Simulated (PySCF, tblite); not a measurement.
**C₂H₁₁Ge₂NSe: geometry, infrared bands and NMR shifts**

Wanted: the infrared bands and NMR shifts of C₂H₁₁Ge₂NSe (`NC[C@H]([GeH3])[GeH2][SeH]`), by calculation.

Programs: tblite 0.8.0 and PySCF 2.14.0, with density-fitted response routines of our own. Each step states its level of theory. These are calculated values for one molecule in the gas phase, unless marked as measured. Atoms are numbered from 0 throughout.

### Step 1. Starting geometry

17 atoms, charge 0, multiplicity 1; geometry from: force field or distance geometry start.

Bonds of the start (Å): N0–C1 1.42, C1–C2 1.50, C2–Ge3 1.95, C2–Ge4 1.92, Ge4–Se5 2.32, N0–H6 1.04, N0–H7 1.02, C1–H8 1.11, C1–H9 1.11, C2–H10 1.13, Ge3–H11 1.55, Ge3–H12 1.57, Ge3–H13 1.54, Ge4–H14 1.56, Ge4–H15 1.56, Se5–H16 1.55.

### Step 2. Relaxing the molecule with GFN2-xTB

What the job is given:

```
{"job": {"kind": "relax", "xc": "GFN2-xTB", "basis": "xTB"}, "charge": 0, "multiplicity": 1}
N     -0.490400     1.648800     0.991000
C     -0.408100     1.309100    -0.386500
C     -0.214700    -0.147700    -0.692400
Ge    -1.690700    -1.246500    -0.053400
Ge     1.508400    -0.874900    -0.272400
Se     2.564100     0.085000     1.550800
H     -1.141900     2.416400     1.237100
H     -0.400800     0.900500     1.683000
H      0.433800     1.865900    -0.849900
H     -1.337100     1.655000    -0.879600
H     -0.308400    -0.209800    -1.820800
H     -2.743600    -1.347500    -1.180500
H     -1.212400    -2.711300     0.235500
H     -2.398500    -0.645000     1.178600
H      1.374000    -2.419200    -0.135200
H      2.409400    -0.607600    -1.521500
H      4.050000     0.340800     1.205000
```

Run with:

```sh
> OMP_NUM_THREADS=1 python probes_run.py task.json out
```

One launch serves the whole session: the jobs run in the order shown.

Log:

```text
step      E/eV     max force
  0    -538.82909    1.618
  1    -539.00493    1.003
  2    -539.10327    0.813
  3    -539.14496    0.618
  4    -539.17759    0.531
  5    -539.21205    0.528
  6    -539.23982    0.479
  7    -539.26189    0.376
  8    -539.27720    0.296
  9    -539.29107    0.307
 10    -539.30583    0.303
 11    -539.31565    0.217
 12    -539.32217    0.189
 13    -539.32820    0.243
 14    -539.33538    0.304
 15    -539.34471    0.325
 16    -539.35540    0.285
 17    -539.36559    0.202
 18    -539.37439    0.209
 19    -539.38343    0.274
 20    -539.39461    0.349
 21    -539.40783    0.359
 22    -539.42329    0.333
 23    -539.44122    0.377
 24    -539.45913    0.389
 25    -539.47303    0.562
 26    -539.48272    0.581
 27    -539.48780    0.870
 28    -539.51129    0.291
 29    -539.52467    0.286
 30    -539.55309    0.400
 31    -539.56705    0.306
 32    -539.57692    0.294
 33    -539.58740    0.399
 34    -539.59461    0.355
 35    -539.60413    0.237
 36    -539.61325    0.172
 37    -539.61982    0.166
 38    -539.62576    0.141
 39    -539.62935    0.159
 40    -539.63202    0.152
 41    -539.63451    0.119
 42    -539.63664    0.143
 43    -539.63853    0.133
 44    -539.63992    0.110
 45    -539.64083    0.081
 46    -539.64145    0.047
 47    -539.64200    0.053
 48    -539.64255    0.069
 49    -539.64304    0.079
 50    -539.64343    0.059
 51    -539.64372    0.054
 52    -539.64396    0.050
 53    -539.64417    0.034
 54    -539.64442    0.043
 55    -539.64474    0.050
 56    -539.64514    0.055
 57    -539.64557    0.055
 58    -539.64599    0.050
 59    -539.64645    0.060
 60    -539.64697    0.069
 61    -539.64750    0.062
 62    -539.64796    0.045
 63    -539.64835    0.055
 64    -539.64871    0.056
 65    -539.64908    0.050
 66    -539.64941    0.047
 67    -539.64970    0.050
 68    -539.64998    0.059
 69    -539.65029    0.053
 70    -539.65056    0.037
 71    -539.65078    0.036
 72    -539.65101    0.040
 73    -539.65134    0.055
 74    -539.65176    0.053
 75    -539.65219    0.050
 76    -539.65254    0.040
 77    -539.65287    0.046
 78    -539.65337    0.070
 79    -539.65422    0.089
 80    -539.65543    0.111
 81    -539.65670    0.112
 82    -539.65772    0.071
 83    -539.65863    0.078
 84    -539.65988    0.102
 85    -539.66188    0.149
 86    -539.66430    0.215
 87    -539.66033    0.302
 88    -539.66787    0.124
 89    -539.66938    0.097
 90    -539.67264    0.147
 91    -539.67468    0.120
 92    -539.67754    0.135
 93    -539.68330    0.138
 94    -539.68598    0.131
 95    -539.68904    0.159
 96    -539.69203    0.178
 97    -539.69329    0.205
 98    -539.69812    0.151
 99    -539.70194    0.160
100    -539.70589    0.134
101    -539.70847    0.099
102    -539.71074    0.074
103    -539.71224    0.081
104    -539.71282    0.104
105    -539.71378    0.068
106    -539.71446    0.062
107    -539.71615    0.073
108    -539.71703    0.058
109    -539.71783    0.045
110    -539.71817    0.041
111    -539.71846    0.039
112    -539.71877    0.036
113    -539.71905    0.042
114    -539.71928    0.045
115    -539.71953    0.055
116    -539.71980    0.042
117    -539.72003    0.030
118    -539.72018    0.021
119    -539.72025    0.015
120    -539.72029    0.016
121    -539.72034    0.018
122    -539.72041    0.022
123    -539.72047    0.022
124    -539.72053    0.018
125    -539.72057    0.010
126    -539.72059    0.011
127    -539.72061    0.013
128    -539.72065    0.016
129    -539.72069    0.018
130    -539.72074    0.018
131    -539.72077    0.011
132    -539.72079    0.011
133    -539.72081    0.009
```

Step by step: (not every step is listed)

```tsv
step	energy from step 0 (eV)	largest force (eV/Å)
0	0.0000	1.6177
1	-0.1758	1.0027
2	-0.2742	0.8134
3	-0.3159	0.6180
4	-0.3485	0.5312
5	-0.3830	0.5283
6	-0.4107	0.4788
7	-0.4328	0.3762
8	-0.4481	0.2961
20	-0.5655	0.3491
32	-0.7478	0.2935
44	-0.8108	0.1105
56	-0.8161	0.0546
68	-0.8209	0.0589
80	-0.8263	0.1113
92	-0.8485	0.1352
104	-0.8837	0.1035
116	-0.8907	0.0425
128	-0.8916	0.0164
129	-0.8916	0.0184
130	-0.8917	0.0177
131	-0.8917	0.0114
132	-0.8917	0.0106
133	-0.8917	0.0086
```

Close pairs (by a distance rule), those that changed most:

```tsv
bond	before (Å)	after (Å)	change (Å)
Se5–H16	1.547	1.454	-0.093
Ge3–H12	1.568	1.495	-0.073
C2–Ge4	1.917	1.988	+0.071
Ge3–H13	1.543	1.495	-0.048
Ge3–H11	1.546	1.504	-0.042
C2–H10	1.134	1.093	-0.041
Ge4–H15	1.563	1.525	-0.038
Ge4–H14	1.556	1.519	-0.037
```

The next job starts from the end point, and lists it.

### Step 3. Vibrational analysis with GFN2-xTB

What the job is given:

```
{"job": {"kind": "ir", "xc": "GFN2-xTB", "basis": "xTB"}, "charge": 0, "multiplicity": 1}
N     -0.266009     1.574939     0.792282
C     -0.496418     1.286923    -0.612497
C     -0.251981    -0.194868    -0.865487
Ge    -1.561603    -1.340321     0.068009
Ge     1.604281    -0.654540    -0.322011
Se     2.066371     0.332242     1.711707
H     -0.298419     2.572593     0.972600
H     -0.984911     1.133051     1.361673
H      0.217385     1.882828    -1.194209
H     -1.513857     1.561816    -0.945260
H     -0.349154    -0.386976    -1.937258
H     -2.932669    -0.732783    -0.042198
H     -1.610973    -2.699244    -0.553208
H     -1.264278    -1.520497     1.521845
H      1.795451    -2.158913    -0.235995
H      2.583325    -0.178686    -1.390217
H      3.256460    -0.465535     1.959241
```

Log:

```text
mode    cm-1     km/mol
  1      26.7      0.40
  2      77.1      0.52
  3     105.1      0.57
  4     119.4      0.22
  5     145.1      1.64
  6     215.4      9.72
  7     222.4      1.36
  8     276.6     10.07
  9     305.6     26.17
 10     350.3      3.36
 11     373.3     44.42
 12     418.4      8.68
 13     451.6     44.27
 14     510.2     58.08
 15     586.1     33.32
 16     592.2     62.45
 17     637.5    136.57
 18     656.2    139.90
 19     676.0    377.71
 20     778.1    418.30
 21     826.1    202.95
 22     849.1    121.19
 23     866.5    102.53
 24     920.1     77.61
 25     962.2      3.56
 26    1006.7     80.29
 27    1064.2     46.42
 28    1120.6     25.54
 29    1129.1     14.11
 30    1214.0     22.24
 31    1264.3      5.59
 32    1352.4     13.20
 33    1490.6      0.43
 34    1535.5     44.96
 35    1794.8    350.26
 36    1873.6    469.76
 37    1948.8    174.09
 38    1962.2    565.25
 39    2046.8    434.57
 40    2073.5    419.99
 41    2793.8    127.15
 42    2912.5     32.91
 43    2921.0     59.04
 44    3342.6     10.36
 45    3409.3      2.13
```

Which atoms move in the most intense modes:

```tsv
cm⁻¹	km/mol	atoms
676	377.7	C2 35 %, H15 34 %
778	418.3	H11 34 %, H12 29 %, H13 27 %
826	202.9	H14 48 %, H15 46 %
1795	350.3	H15 75 %, H14 24 %
1874	469.8	H14 75 %, H15 23 %
1962	565.2	H16 96 %
2047	434.6	H13 37 %, H11 31 %, H12 30 %
2074	420.0	H12 52 %, H13 46 %
```

### Step 4. Shielding tensors: PBE0/pcSseg-1

The job, as its differences from that of step 3:

```diff
@@ -1,2 +1,2 @@
-{"job": {"kind": "ir", "xc": "GFN2-xTB", "basis": "xTB"}, "charge": 0, "multiplicity": 1}
+{"job": {"kind": "nmr", "xc": "PBE0", "basis": "pcSseg-1"}, "charge": 0, "multiplicity": 1}
 N     -0.266009     1.574939     0.792282
```

Method: GIAO PBE0/pcSseg-1 NMR shielding, non-relativistic, gas phase.

Log:

```text
coarse grid: 64840 points
cycle   1  E = -6691.3459382978  dE = -1.874e+00  |g| = 1.386e+00  |ddm| = 4.008e+00
cycle   2  E = -6691.2968127571  dE =  4.913e-02  |g| = 1.297e+00  |ddm| = 1.326e+00
cycle   3  E = -6691.4562626562  dE = -1.594e-01  |g| = 2.201e-01  |ddm| = 9.287e-01
cycle   4  E = -6691.4637582039  dE = -7.496e-03  |g| = 6.910e-02  |ddm| = 2.176e-01
cycle   5  E = -6691.4646974770  dE = -9.393e-04  |g| = 1.574e-02  |ddm| = 7.230e-02
cycle   6  E = -6691.4647486096  dE = -5.113e-05  |g| = 2.500e-03  |ddm| = 1.591e-02
cycle   7  E = -6691.4647495063  dE = -8.967e-07  |g| = 1.010e-03  |ddm| = 3.529e-03
final grid: 131656 points
cycle   8  E = -6691.4647262604  dE =  9.877e-08  |g| = 1.422e-03  |ddm| = 3.164e-03
cycle   9  E = -6691.4647258651  dE =  3.953e-07  |g| = 2.032e-03  |ddm| = 3.430e-03
cycle  10  E = -6691.4647266551  dE = -7.900e-07  |g| = 9.846e-05  |ddm| = 1.948e-03
cycle  11  E = -6691.4647266574  dE = -2.274e-09  |g| = 2.061e-05  |ddm| = 1.171e-04
cycle  12  E = -6691.4647266574  dE = -6.730e-11  |g| = 4.532e-06  |ddm| = 2.245e-05
converged SCF energy = -6691.4647266574

GIAO shielding tensors (ppm)
atom      isotropic    diamagn.    paramagn.     s11        s22        s33       span
  0 N      214.741     317.727    -102.986    196.600    217.546    230.077     33.477
  1 C      137.323     243.335    -106.011    120.049    142.963    148.959     28.910
  2 C      172.852     251.452     -78.599    160.899    171.003    186.656     25.757
  3 Ge    1558.557    2755.897   -1197.340   1435.093   1541.320   1699.259    264.166
  4 Ge    1427.073    2753.388   -1326.316   1338.396   1417.350   1525.472    187.075
  5 Se    2260.413    2997.884    -737.471   1974.702   2052.522   2754.016    779.314
  6 H       30.837      30.823       0.014     24.475     26.539     41.498     17.023
  7 H       31.314      32.586      -1.272     25.181     31.879     36.882     11.701
  8 H       28.299      29.970      -1.671     24.615     25.914     34.368      9.753
  9 H       28.004      29.874      -1.870     22.228     26.199     35.585     13.357
 10 H       30.621      31.870      -1.249     25.479     27.544     38.839     13.360
 11 H       28.177      29.501      -1.324     21.260     22.739     40.533     19.273
 12 H       28.086      29.289      -1.203     20.931     22.898     40.429     19.498
 13 H       27.672      29.275      -1.603     20.018     25.291     37.707     17.689
 14 H       26.855      28.755      -1.900     20.206     21.777     38.584     18.378
 15 H       26.477      28.333      -1.856     18.688     21.355     39.388     20.700
 16 H       31.153      29.488       1.665     19.088     24.626     49.743     30.655
```

It took 2.2 min on 1 thread of Arm Neoverse N1, shared host; peak memory 1 GiB.

Shifts follow as δ = σ(reference) − σ, with reference shieldings (ppm) from runs at the same level and on the same kind of geometry: 1H TMS 31.72, 13C TMS 186.9, 15N NH3 267.7, 77Se Me2Se 1758, 73Ge GeMe4 1331. The references are single molecules in the gas phase, so shifts against H2O, NH3, PH3, H3PO4 or CFCl3 are not on the usual liquid scales and can be off by tens of ppm. Atoms listed in one row are averaged.

```tsv
atoms	environment	σ (ppm)	δ (ppm)
C1	sp3 CH2 bonded to N	137.3	49.6
C2	sp3 CH bonded to 2 Ge	172.9	14.1
H15	hydrogen on a germanium bonded to C, Se	26.48	5.24
H14	hydrogen on a germanium bonded to C, Se	26.86	4.86
H11, H12, H13	hydrogen on a germanium bonded to C	27.98	3.74
H9	hydrogen on an sp3 CH2 bonded to N	28.00	3.71
H8	hydrogen on an sp3 CH2 bonded to N	28.30	3.42
H10	hydrogen on an sp3 CH bonded to 2 Ge	30.62	1.10
H6, H7	hydrogen on an amine nitrogen	31.08	0.64
H16	hydrogen on a selenium bonded to Ge	31.15	0.56
N0	amine nitrogen	214.7	53.0
Ge4	germanium bonded to C, Se, 2 H	1427	-96
Ge3	germanium bonded to C, 3 H	1559	-228
Se5	selenium bonded to Ge, H	2260	-502
```

Charges from the same density, by scheme (e):

```tsv
atoms	Mulliken	IAO	Hirshfeld	ESP fit
N0	-0.46	-0.56	-0.20	-0.28
C1	0.01	-0.13	-0.03	-0.28
C2	-0.80	-0.56	-0.18	-0.09
Ge3	0.24	0.45	0.29	0.18
Ge4	0.45	0.52	0.28	-0.01
Se5	-0.32	-0.18	-0.12	-0.36
```

Mayer bond orders: N0–C1 1.00, C1–C2 0.99, C2–Ge3 0.87, C2–Ge4 0.87, Ge4–Se5 1.03.

Orbitals, density, ELF and potential are computed afterwards from the orbital file.

Frontier orbitals at PBE0/pcSseg-1, with the share of their density that lies nearest to each atom:

```tsv
orbital	energy (eV)	lies on
HOMO	-6.40	Se5 77 %; H16 10 %
LUMO	0.55	Se5 23 %; Ge4 16 %; H14 13 %
```

ELF in a plane through or near 5 of the atoms.

Values, 10 rows by 14 columns:
```
0.00 0.00 0.00 0.00 0.00 0.00 0.00 0.00 0.00 0.00 0.00 0.00 0.00 0.00
0.00 0.00 0.00 0.00 0.00 0.00 0.00 0.00 0.00 0.00 0.00 0.00 0.00 0.00
0.00 0.00 0.00 0.00 0.00 0.00 0.00 0.01 0.01 0.01 0.00 0.00 0.00 0.00
0.00 0.00 0.00 0.03 0.09 0.01 0.10 0.60 0.66 0.99 0.27 0.00 0.00 0.00
0.00 0.00 0.00 0.10 0.20 0.16 0.06 0.66 0.65 0.74 0.01 0.00 0.00 0.00
0.00 0.00 0.00 0.05 0.36 0.47 0.59 0.43 0.66 0.09 0.33 0.22 0.00 0.00
0.00 0.00 0.00 0.03 0.40 0.19 0.35 0.40 0.44 0.25 0.22 0.12 0.00 0.00
0.00 0.00 0.00 0.07 0.99 1.00 0.47 0.03 0.90 0.98 0.21 0.00 0.00 0.00
0.00 0.00 0.00 0.00 0.16 0.65 0.01 0.02 0.92 0.96 0.10 0.00 0.00 0.00
0.00 0.00 0.00 0.00 0.00 0.00 0.00 0.00 0.00 0.00 0.00 0.00 0.00 0.00
```
The map spans 12.3 Å across and 10.7 Å up, centred on the molecule. Atoms in the plane (x, y in Å): C1 (0.6, 1.2), C2 (0.4, -0.3), Ge4 (-1.5, -0.7), H9 (1.7, 1.5), H14 (-1.7, -2.2).

On the surface of density 0.002 e/bohr³ the electrostatic potential runs from -1.11 V near Se5 to 1.46 V near H6.

### Step 5. What came out

| quantity | value |
| --- | --- |
| strongest single infrared mode (GFN2-xTB) | 1962 cm⁻¹, 565 km/mol |
| zero-point energy (GFN2-xTB) | 71.8 kcal/mol |
| 13C shifts against TMS (PBE0/pcSseg-1) | 49.6, 14.1 ppm |
| 1H shifts against TMS (PBE0/pcSseg-1, means over atoms taken as alike) | 5.24, 4.86, 3.74, 3.71, 3.42, 1.10, 0.64, 0.56 ppm |
| 15N shifts against NH3 (PBE0/pcSseg-1) | 53.0 ppm |
| 73Ge shifts against GeMe4 (PBE0/pcSseg-1) | -96, -228 ppm |
| 77Se shifts against Me2Se (PBE0/pcSseg-1) | -502 ppm |
| surface potential, least and greatest | -1.11 V and 1.46 V |

What this shows: Relaxing lowered the energy by 0.892 eV in 133 steps; the close pair that moved most is Se5–H16, from 1.547 to 1.454 Å. No mode is imaginary among the 45: a minimum at this level. The strongest single mode, at 1962 cm⁻¹, moves mainly H16. Unscaled tight-binding wavenumbers are off by several per cent, some by more. Its intensities can rank the bands wrongly. C1 (sp3 CH2 bonded to N) lies farthest downfield among carbon, at 49.6 ppm; pulled downfield by the heteroatom. At PBE0/pcSseg-1: Shielding is most anisotropic at Se5 (span 779 ppm, paramagnetic term -737 ppm). Spin-orbit coupling is left out, which matters for shieldings and couplings at and beside the heavy atoms.
